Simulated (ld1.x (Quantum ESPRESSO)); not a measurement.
# Praseodymium: generating and testing a PAW potential

Do these settings give a usable potential? It is generated, then checked for transferability, scattering, ghosts and hardness.

The numbers are computed with ld1.x (Quantum ESPRESSO) 7.5 (PBE, scalar-relativistic, spin-unpolarised reference atom).

**1. Starting point**

Typed settings, in words:

* element: praseodymium (Pr, Z = 59)
* type: PAW
* frozen core: [Kr] 4d10
* valence charge: 13
* reference configuration: 4f3 5s2 5p6 5d0 6s2 6p0
* partial waves: 5s (bound): rcut 2.05, rcutus 2.35 bohr; 6s (bound): rcut 2.05, rcutus 2.35 bohr; 5p (bound): rcut 2.55, rcutus 3.45 bohr; 6p (bound, empty): rcut 2.55, rcutus 3.45 bohr; 5d (bound, empty): rcut 3.55, rcutus 4.20 bohr; 5d channel at 0.7 Ry: rcut 3.55, rcutus 4.20 bohr; 4f (bound): rcut 1.10, rcutus 1.55 bohr; 4f channel at 3.55 Ry: rcut 1.10, rcutus 1.55 bohr
* local potential: all-electron potential smoothed inside 2.50 bohr (lloc = -2)
* core correction: a·sin(br)/r model core inside 1.10 bohr
* augmentation charge: BESSEL, radius 1.10 bohr

**2. Generation**

Pr.in reads:

```
 &input
   title='Pr', zed=59., rel=1, dft='PBE', iswitch=3,
   config='[Xe] 4f3 5d0 6s2 6p0',
   nld=4, rlderiv=4.55, eminld=-5.0, emaxld=5.0, deld=0.02
 /
 &inputp
   pseudotype=3, lpaw=.true., tm=.true., lloc=-2, rcloc=2.50,
   nlcc=.true., rcore=1.10,
   which_augfun='BESSEL', rmatch_augfun=1.10,
   file_pseudopw='Pr.UPF', file_wfcaegen='ae.wfc', file_wfcncgen='nc.wfc', file_beta='beta', file_chi='chi', file_wfcusgen='us.wfc'
 /
8
5S  1  0   2.00   0.00  2.05  2.35  0.0
6S  2  0   2.00   0.00  2.05  2.35  0.0
5P  2  1   6.00   0.00  2.55  3.45  0.0
6P  3  1   0.00   0.00  2.55  3.45  0.0
5D  3  2   0.00   0.00  3.55  4.20  0.0
5D  3  2   0.00   0.70  3.55  4.20  0.0
4F  4  3   3.00   0.00  1.10  1.55  0.0
4F  4  3   0.00   3.55  1.10  1.55  0.0
 &test
   configts(1)='4f3 5s2 5p6 5d0 6s2 6p0'
 /
```

On the command line:

```
$ ld1.x < Pr.in > Pr.out
```

What the program wrote to Pr.out (without the banner and most projector matrices):

```text
     Program LD1 v.7.5
     --------------------------- All-electron run ----------------------------

     Pr
     scalar relativistic calculation

     atomic number is 59.00
     dft =PBE   lsd =0 sic =0 latt =0  beta=0.20 tr2=1.0E-14
     Exchange-correlation= PBE
                           (   1   4   3   4   0   0   0)
     mesh =1255 r(mesh) =  99.23220 a.u. xmin = -7.00 dx = 0.01250
     1 Ry =  13.60569312 eV, c = 137.03599908

     n l     nl                  e(Ry)          e(Ha)          e(eV)
     1 0     1S 1( 2.00)     -3073.5350     -1536.7675    -41817.5742
     2 0     2S 1( 2.00)      -494.4535      -247.2267     -6727.3822
     2 1     2P 1( 6.00)      -442.4011      -221.2006     -6019.1736
     3 0     3S 1( 2.00)      -106.6744       -53.3372     -1451.3792
     3 1     3P 1( 6.00)       -90.1906       -45.0953     -1227.1060
     4 0     4S 1( 2.00)       -21.2035       -10.6018      -288.4886
     4 1     4P 1( 6.00)       -15.8194        -7.9097      -215.2338
     3 2     3D 1(10.00)       -67.0594       -33.5297      -912.3895
     5 0     5S 1( 2.00)        -2.8684        -1.4342       -39.0260
     5 1     5P 1( 6.00)        -1.5782        -0.7891       -21.4720
     4 2     4D 1(10.00)        -8.1219        -4.0610      -110.5042
     4 3     4F 1( 3.00)        -0.0919        -0.0459        -1.2501
     5 2     5D 1( 0.00)        -0.1487        -0.0743        -2.0230
     6 0     6S 1( 2.00)        -0.2544        -0.1272        -3.4616
     6 1     6P 1( 0.00)        -0.0915        -0.0457        -1.2446

     final scf error:  9.3E-15 reached in  35 iterations

     Etot =  -18474.668431 Ry,   -9237.334216 Ha, -251360.669226 eV

     Ekin =   19622.613744 Ry,    9811.306872 Ha,  266979.260866 eV
     Encl =  -44822.601616 Ry,  -22411.300808 Ha, -609842.562557 eV
     Eh   =    7156.830563 Ry,    3578.415282 Ha,   97373.640376 eV
     Exc  =    -431.511122 Ry,    -215.755561 Ha,   -5871.007909 eV

     normalization and overlap integrals

     s(1S/1S) =  1.000000  <r> =   0.0241  <r2> =    0.0008  r(max) =   0.0153
     s(2S/2S) =  1.000000  <r> =   0.1031  <r2> =    0.0125  r(max) =   0.0872
     s(2P/2P) =  1.000000  <r> =   0.0905  <r2> =    0.0100  r(max) =   0.0705
     s(3S/3S) =  1.000000  <r> =   0.2723  <r2> =    0.0847  r(max) =   0.2491
     s(3P/3P) =  1.000000  <r> =   0.2704  <r2> =    0.0848  r(max) =   0.2429
     s(4S/4S) =  1.000000  <r> =   0.6225  <r2> =    0.4371  r(max) =   0.5755
     s(4P/4P) =  1.000000  <r> =   0.6594  <r2> =    0.4944  r(max) =   0.6050
     s(3D/3D) =  1.000000  <r> =   0.2475  <r2> =    0.0722  r(max) =   0.2014
     s(5S/5S) =  1.000000  <r> =   1.5077  <r2> =    2.5567  r(max) =   1.3464
     s(5P/5P) =  1.000000  <r> =   1.7670  <r2> =    3.5489  r(max) =   1.5257
     s(4D/4D) =  1.000000  <r> =   0.7272  <r2> =    0.6138  r(max) =   0.6360
     s(4F/4F) =  1.000001  <r> =   1.2101  <r2> =    2.1622  r(max) =   0.6942
     s(5D/5D) =  1.000000  <r> =   3.3279  <r2> =   13.7383  r(max) =   2.2761
     s(6S/6S) =  1.000000  <r> =   4.4989  <r2> =   22.9516  r(max) =   3.8476
     s(6P/6P) =  1.000000  <r> =   6.1811  <r2> =   43.8095  r(max) =   5.1293

     ------------------------ End of All-electron run ------------------------

     --------------------- Generating PAW atomic setup --------------------

      Generating local potential from pseudized AE potential:
      Matching radius rcloc =   2.5000
      Enforcing V''(0)=0 (lloc=-2)

      Local pseudo, rcloc= 2.515 Estimated cut-off energy=     5.12 Ry

      Computing core charge for nlcc:

       r > 1.10 : true rho core
       r < 1.10 : rho core = a sin(br)/r    a=  14.40  b=   2.47

      Integrated core pseudo-charge :   8.08
      Wfc-us  5S rcutus= 2.334  Estimated cut-off energy=    10.04 Ry
      Wfc-us  6S rcutus= 2.334  Estimated cut-off energy=    20.01 Ry
      Wfc-us  5P rcutus= 3.481  Estimated cut-off energy=     7.31 Ry
      Wfc-us  6P rcutus= 3.481  Estimated cut-off energy=    13.72 Ry
      Wfc-us  5D rcutus= 4.252  Estimated cut-off energy=     6.41 Ry
      Wfc-us  5D rcutus= 4.252  Estimated cut-off energy=     5.66 Ry
      Wfc-us  4F rcutus= 1.564  Estimated cut-off energy=    64.39 Ry
      Wfc-us  4F rcutus= 1.564  Estimated cut-off energy=    56.64 Ry

     Required augmentation: BESSEL   radius:    1.100000
     Suggested rho cutoff for augmentation: 127.22 Ry

     Estimated PAW energy = -507.901511 Ryd

     The PAW screened D coefficients
     0.66820     0.40795     0.00000     0.00000     0.00000     0.00000
     0.00000     0.00000
     0.40795     0.10269     0.00000     0.00000     0.00000     0.00000
     0.00000     0.00000
     0.00000     0.00000    -1.14699     0.19732     0.00000     0.00000
     0.00000     0.00000
     0.00000     0.00000     0.19732    -0.11486     0.00000     0.00000
     0.00000     0.00000
     0.00000     0.00000     0.00000     0.00000    -0.12731    -0.01031
     0.00000     0.00000
     0.00000     0.00000     0.00000     0.00000    -0.01031     0.12080
     0.00000     0.00000
     0.00000     0.00000     0.00000     0.00000     0.00000     0.00000
    -3.37823     0.32567
     0.00000     0.00000     0.00000     0.00000     0.00000     0.00000
     0.32567     0.50047

     The PAW descreened D coefficients (US)
    -2.48890    -1.15311     0.00000     0.00000     0.00000     0.00000
     0.00000     0.00000
    -1.15311    -0.60420     0.00000     0.00000     0.00000     0.00000
     0.00000     0.00000
     0.00000     0.00000     4.95502    -2.09033     0.00000     0.00000
     0.00000     0.00000
     0.00000     0.00000    -2.09033    -3.80381     0.00000     0.00000
     0.00000     0.00000
     0.00000     0.00000     0.00000     0.00000     3.44113     2.90405
     0.00000     0.00000
     0.00000     0.00000     0.00000     0.00000     2.90405     1.87458
     0.00000     0.00000
     0.00000     0.00000     0.00000     0.00000     0.00000     0.00000
     1.41619     3.18132
     0.00000     0.00000     0.00000     0.00000     0.00000     0.00000
     3.18132     2.44237

     ------------------- End of pseudopotential generation -------------------

     [... the all-electron block is printed once more ...]


     Computing logarithmic derivative in   4.55503
     Computing logarithmic derivative in   4.55503
     Computing the partial wave expansion
     R is outside the sphere for l=    0 j= 0.00
     R is outside the sphere for l=    0 j= 0.00
     R is outside the sphere for l=    1 j= 0.00
     R is outside the sphere for l=    1 j= 0.00
     R is outside the sphere for l=    2 j= 0.00
     R is outside the sphere for l=    2 j= 0.00
     R is outside the sphere for l=    3 j= 0.00
     R is outside the sphere for l=    3 j= 0.00

     ---------------------- Testing the pseudopotential ----------------------

     Pr
     scalar relativistic calculation

     atomic number is 59.00   valence charge is 13.00
     dft = SLA  PW   PBX  PBC   lsd =0 sic =0 latt =0  beta=0.20 tr2=1.0E-14
     mesh =1255 r(mesh) =  99.23220 xmin = -7.00 dx = 0.01250

     n l     nl             e AE (Ry)        e PS (Ry)    De AE-PS (Ry)
     4 3     4F   1( 3.00)       -0.09188       -0.09190        0.00002
     1 0     5S   1( 2.00)       -2.86836       -2.86846        0.00010
     2 1     5P   1( 6.00)       -1.57816       -1.57815       -0.00001
     3 2     5D   1( 0.00)       -0.14869       -0.14870        0.00001
     2 0     6S   1( 2.00)       -0.25442       -0.25447        0.00005
     3 1     6P   1( 0.00)       -0.09148       -0.09157        0.00009

     eps = 2.0E-15  iter = 16

     Etot =  -18474.668431 Ry,   -9237.334216 Ha, -251360.669226 eV
     Etotps =  -507.901509 Ry,    -253.950755 Ha,   -6910.352071 eV

     Ekin =     180.962391 Ry,      90.481196 Ha,    2462.118765 eV
     Encl =    -339.250140 Ry,    -169.625070 Ha,   -4615.733299 eV
     Ehrt =      81.897356 Ry,      40.948678 Ha,    1114.270296 eV
     Ecxc =    -431.511117 Ry,    -215.755558 Ha,   -5871.007833 eV
     (Ecc =     -13.871800 Ry,      -6.935900 Ha,    -188.735452 eV)

     ---------------------- End of pseudopotential test ----------------------
```

It took 1.8 s on 1 thread of Neoverse-V2, shared host. (Generation and the later configuration tests together.)

All-electron and pseudo partial waves u(r) = r·R(r), from the program's wave files:

| r (bohr) | 5d AE | 5d PS | 6s AE | 6s PS |
| --- | --- | --- | --- | --- |
| 0.210 | 0.1192 | 0.0007 | -0.1026 | -0.1884 |
| 0.420 | -0.1798 | 0.0058 | 0.1300 | -0.3422 |
| 0.630 | -0.2191 | 0.0187 | 0.0813 | -0.4358 |
| 0.840 | -0.0614 | 0.0422 | -0.1106 | -0.4587 |
| 1.050 | 0.1327 | 0.0772 | -0.2287 | -0.4159 |
| 1.260 | 0.2977 | 0.1231 | -0.2403 | -0.3243 |
| 1.470 | 0.4186 | 0.1777 | -0.1764 | -0.2055 |
| 1.680 | 0.4980 | 0.2376 | -0.0732 | -0.0788 |
| 1.890 | 0.5440 | 0.2985 | 0.0423 | 0.0431 |
| 2.100 | 0.5654 | 0.3558 | 0.1536 | 0.1542 |
| 2.310 | 0.5696 | 0.4056 | 0.2523 | 0.2523 |
| 2.520 | 0.5623 | 0.4446 | 0.3348 | 0.3348 |
| 2.730 | 0.5477 | 0.4710 | 0.4007 | 0.4007 |
| 2.940 | 0.5287 | 0.4842 | 0.4512 | 0.4512 |
| 3.150 | 0.5074 | 0.4852 | 0.4881 | 0.4881 |
| 3.360 | 0.4849 | 0.4761 | 0.5131 | 0.5131 |
| 3.570 | 0.4621 | 0.4598 | 0.5282 | 0.5282 |
| 3.780 | 0.4393 | 0.4391 | 0.5347 | 0.5347 |
| 3.990 | 0.4166 | 0.4167 | 0.5340 | 0.5340 |
| 4.200 | 0.3941 | 0.3941 | 0.5272 | 0.5272 |
| 4.410 | 0.3720 | 0.3720 | 0.5153 | 0.5153 |
| 4.620 | 0.3503 | 0.3503 | 0.4994 | 0.4994 |
| 4.830 | 0.3291 | 0.3291 | 0.4804 | 0.4804 |
| 5.040 | 0.3085 | 0.3085 | 0.4591 | 0.4591 |
| 5.250 | 0.2886 | 0.2886 | 0.4362 | 0.4362 |
| 5.460 | 0.2695 | 0.2695 | 0.4123 | 0.4123 |

**3. Configuration tests**

Pr.test.in reads:

```
 &input
   title='Pr', zed=59., rel=1, dft='PBE', iswitch=2,
   config='[Xe] 4f3 5d0 6s2 6p0'
 /
 &test
   file_pseudo='Pr.UPF', nconf=8,
   configts(1)='4f3 5s2 5p6 5d0 6s2 6p0',
   configts(2)='4f3 5s2 5p6 5d0 6s1 6p0',
   configts(3)='4f3 5s2 5p6 5d0 6s0 6p0',
   configts(4)='4f2 5s2 5p6 5d0 6s0 6p0',
   configts(5)='4f3 5s2 5p6 5d0 6s0 6p1',
   configts(6)='4f2 5s2 5p6 5d1 6s2 6p0',
   configts(7)='4f3 5s2 5p6 5d0 6s1 6p1',
   configts(8)='4f3 5s1 5p6 5d0 6s2 6p0'
 /
```

On the command line:

```
$ ld1.x < Pr.test.in > Pr.test.out
```

Pr.test.out, the pseudopotential blocks:

```text
     ---------------------- Testing the pseudopotential ----------------------

     Pr
     scalar relativistic calculation

     atomic number is 59.00   valence charge is 13.00
     dft =SLA  PW   PBX  PBC   lsd =0 sic =0 latt =0  beta=0.20 tr2=1.0E-14
     mesh =1255 r(mesh) =  99.23220 xmin = -7.00 dx = 0.01250

     n l     nl             e AE (Ry)        e PS (Ry)    De AE-PS (Ry)
     4 3     4F   1( 3.00)       -0.09188       -0.09190        0.00002
     1 0     5S   1( 2.00)       -2.86836       -2.86846        0.00010
     2 1     5P   1( 6.00)       -1.57816       -1.57815       -0.00001
     3 2     5D   1( 0.00)       -0.14869       -0.14870        0.00001
     2 0     6S   1( 2.00)       -0.25442       -0.25447        0.00005
     3 1     6P   1( 0.00)       -0.09148       -0.09157        0.00009

     eps = 2.0E-15  iter = 16

     Etot =  -18474.668431 Ry,   -9237.334216 Ha, -251360.669226 eV
     Etotps =  -507.901509 Ry,    -253.950755 Ha,   -6910.352071 eV

     Ekin =     180.962391 Ry,      90.481196 Ha,    2462.118765 eV
     Encl =    -339.250140 Ry,    -169.625070 Ha,   -4615.733298 eV
     Ehrt =      81.897356 Ry,      40.948678 Ha,    1114.270295 eV
     Ecxc =    -431.511117 Ry,    -215.755558 Ha,   -5871.007833 eV
     (Ecc =     -13.871800 Ry,      -6.935900 Ha,    -188.735452 eV)

     ---------------------- End of pseudopotential test ----------------------

     ---------------------- Testing the pseudopotential ----------------------

     Pr
     [...]
     n l     nl             e AE (Ry)        e PS (Ry)    De AE-PS (Ry)
     4 3     4F   1( 3.00)       -0.51664       -0.51914        0.00250
     1 0     5S   1( 2.00)       -3.29890       -3.29936        0.00045
     2 1     5P   1( 6.00)       -2.00786       -2.01149        0.00363
     3 2     5D   1( 0.00)       -0.53977       -0.54245        0.00269
     2 0     6S   1( 1.00)       -0.59394       -0.59361       -0.00033
     3 1     6P   1( 0.00)       -0.38207       -0.37954       -0.00253

     eps = 5.3E-15  iter = 18

     Etot =  -18474.247966 Ry,   -9237.123983 Ha, -251354.948500 eV
     Etotps =  -507.481007 Ry,    -253.740503 Ha,   -6904.630841 eV
     dEtot_ae =       0.420466 Ry
     dEtot_ps =       0.420503 Ry,   Delta E=      -0.000037 Ry

     [...]
     ---------------------- End of pseudopotential test ----------------------

     ---------------------- Testing the pseudopotential ----------------------

     Pr
     [...]
     n l     nl             e AE (Ry)        e PS (Ry)    De AE-PS (Ry)
     4 3     4F   1( 3.00)       -1.01718       -1.02267        0.00549  !
     1 0     5S   1( 2.00)       -3.80489       -3.80669        0.00180
     2 1     5P   1( 6.00)       -2.50940       -2.51687        0.00747  !
     3 2     5D   1( 0.00)       -0.99255       -0.99921        0.00666  !
     2 0     6S   1( 0.00)       -0.96939       -0.96969        0.00030
     3 1     6P   1( 0.00)       -0.69991       -0.69456       -0.00535  !

     eps = 1.1E-15  iter = 23

     Etot =  -18473.466989 Ry,   -9236.733495 Ha, -251344.322773 eV
     Etotps =  -506.700055 Ry,    -253.350027 Ha,   -6894.005448 eV
     dEtot_ae =       1.201442 Ry
     dEtot_ps =       1.201455 Ry,   Delta E=      -0.000013 Ry

     [...]
     ---------------------- End of pseudopotential test ----------------------
```

5 tests gave no usable energy difference (4f2 5s2 5p6 5d0 6s0 6p0; 4f3 5s2 5p6 5d0 6s0 6p1; 4f2 5s2 5p6 5d1 6s2 6p0; 4f3 5s2 5p6 5d0 6s1 6p1; others); the test run stopped with "negative rho".

Excitation and ionisation energies from 4f3 5s2 5p6 5d0 6s2 6p0, with the error of the potential.

```tsv
valence configuration	charge	ΔE all-electron (eV)	error AE − PS (meV)
4f3 5s2 5p6 5d0 6s1 6p0	+1	5.721	-0.5
4f3 5s2 5p6 5d0 6s0 6p0	+2	16.346	-0.2
```

**4. Logarithmic derivatives**

Taken from the files of the generation run. The phase is arctan(r·u′/u) with u = r·R, unwrapped, with energies in Ry. A pole is an energy at which the radial function vanishes at the test radius. The pseudo phase is shifted by a multiple of π to meet the all-electron one at the reference energy. Levels narrower than the energy grid can be missing from the poles. The last column is the largest difference on the grid between −1 and +1 Ry.

```tsv
channel	radius (bohr)	reference (Ry)	poles AE	poles PS	window around the reference with phases within 0.05 rad (Ry)	largest difference near zero (rad)
s	4.55	-0.25	-2.87, 0.32, 3.20	-2.87, 0.32, 3.13	below 1.5	0.002
p	4.55	-0.09	-1.56, 0.88, 3.95	-1.56, 0.73, 2.63	below 0.8	0.093
d	4.55	-0.15	0.02, 2.00	0.02, 1.88, 4.97	below 2.3	0.010
f	4.55	-0.09	-0.09, 1.45, 3.79	-0.09, 1.46, 3.79	below 2.4	0.023
```

Phases (rad) along the scan:

| E (Ry) | p AE | p PS | d AE | d PS |
| --- | --- | --- | --- | --- |
| -5.00 | 1.469 | 1.469 | 1.472 | 1.472 |
| -4.48 | 1.463 | 1.463 | 1.466 | 1.466 |
| -3.96 | 1.456 | 1.456 | 1.459 | 1.459 |
| -3.44 | 1.446 | 1.446 | 1.451 | 1.450 |
| -2.92 | 1.434 | 1.434 | 1.440 | 1.440 |
| -2.40 | 1.417 | 1.417 | 1.426 | 1.426 |
| -1.88 | 1.389 | 1.389 | 1.406 | 1.405 |
| -1.36 | -1.768 | -1.769 | 1.374 | 1.373 |
| -0.84 | -1.851 | -1.852 | 1.309 | 1.308 |
| -0.32 | -2.117 | -2.119 | 0.913 | 0.911 |
| 0.20 | -4.179 | -4.196 | -1.744 | -1.745 |
| 0.72 | -4.663 | -4.707 | -2.511 | -2.511 |
| 1.24 | -4.799 | -5.107 | -4.449 | -4.460 |
| 1.76 | -4.978 | -7.643 | -4.665 | -4.685 |
| 2.28 | -6.554 | -7.810 | -4.760 | -4.808 |
| 2.80 | -7.653 | -7.870 | -4.867 | -5.143 |
| 3.32 | -7.784 | -7.915 | -5.319 | -7.494 |
| 3.84 | -7.844 | -7.963 | -7.533 | -7.741 |
| 4.36 | -7.889 | -8.038 | -7.750 | -7.809 |
| 4.88 | -7.942 | -8.217 | -7.819 | -7.848 |

**5. Cutoff and ghost test in a Bessel basis**

This step uses the generator's waves and projectors in a separate script. Basis: spherical Bessel functions vanishing at 20 bohr, q² up to the cutoff; potential fixed at the reference.

All-electron valence levels (Ry): 5s -2.8684, 6s -0.2544, 5p -1.5782, 6p -0.0915, 5d -0.1487, 4f -0.0919. The lowest levels of each channel (Ry) by cutoff; the last column sums, over occupied levels, occupation times the distance from the level at 400 Ry. A positive value at high cutoff is not a bound level.

| cutoff (Ry) | s #1 | s #2 | p #1 | p #2 | d #1 | f #1 | Σ f·Δε (mRy) |
| --- | --- | --- | --- | --- | --- | --- | --- |
| 8 | -2.8641 | -0.2486 | -1.5780 | -0.0758 | -0.1487 | 0.0876 | 559.9 |
| 15 | -2.8681 | -0.2540 | -1.5781 | -0.0912 | -0.1487 | 0.0875 | 540.0 |
| 21 | -2.8683 | -0.2544 | -1.5782 | -0.0914 | -0.1487 | 0.0875 | 538.4 |
| 35 | -2.8684 | -0.2545 | -1.5782 | -0.0915 | -0.1487 | 0.0160 | 323.7 |
| 45 | -2.8684 | -0.2545 | -1.5782 | -0.0915 | -0.1487 | -0.0791 | 38.5 |
| 55 | -2.8684 | -0.2545 | -1.5782 | -0.0915 | -0.1487 | -0.0903 | 4.7 |
| 60 | -2.8684 | -0.2545 | -1.5782 | -0.0915 | -0.1487 | -0.0908 | 3.3 |
| 80 | -2.8684 | -0.2545 | -1.5782 | -0.0915 | -0.1487 | -0.0915 | 1.1 |
| 90 | -2.8684 | -0.2545 | -1.5782 | -0.0915 | -0.1487 | -0.0917 | 0.5 |
| 110 | -2.8684 | -0.2545 | -1.5782 | -0.0915 | -0.1487 | -0.0918 | 0.3 |
| 400 | -2.8684 | -0.2545 | -1.5782 | -0.0915 | -0.1487 | -0.0919 | 0.0 |

The sum stays within 10 mRy from 55 Ry and within 1 mRy from 90 Ry. The sum leaves out empty levels, which can need more. Ghost test: no level below the all-electron spectrum of its channel (s, p, d, f tested).

**6. Summary of results**

| quantity | value |
| --- | --- |
| cutoffs for 10 and 1 mRy, occupied levels | 55 Ry and 90 Ry |
| bound ghosts | none found |
| largest test error (AE − PS) | -0.5 meV, for 4f3 5s2 5p6 5d0 6s1 6p0 (5 tests unsolved) |
| largest phase difference near zero energy, channels read | 0.093 rad |
| lowest eigenvalue of the overlap (Bessel basis) | 0.101 (p) |

The worst unpolarised test, 4f3 5s2 5p6 5d0 6s1 6p0, is off by 0.5 meV on 5.7 eV; by total energies transferability rates as very good where solved. The test run broke off, so later configurations gave nothing; the verdict rests on few tests. It counts as of middling hardness, with 55 Ry needed at the looser tolerance. The slowest occupied level is 4f: taken alone it needs 70 Ry to come within 1 mRy, against 15 Ry for 6s. The Bessel-basis test finds no level below the valence levels. Near zero energy the largest phase difference among the channels read is 0.09 rad, in the p channel. All of this concerns the isolated atom, not yet a solid.
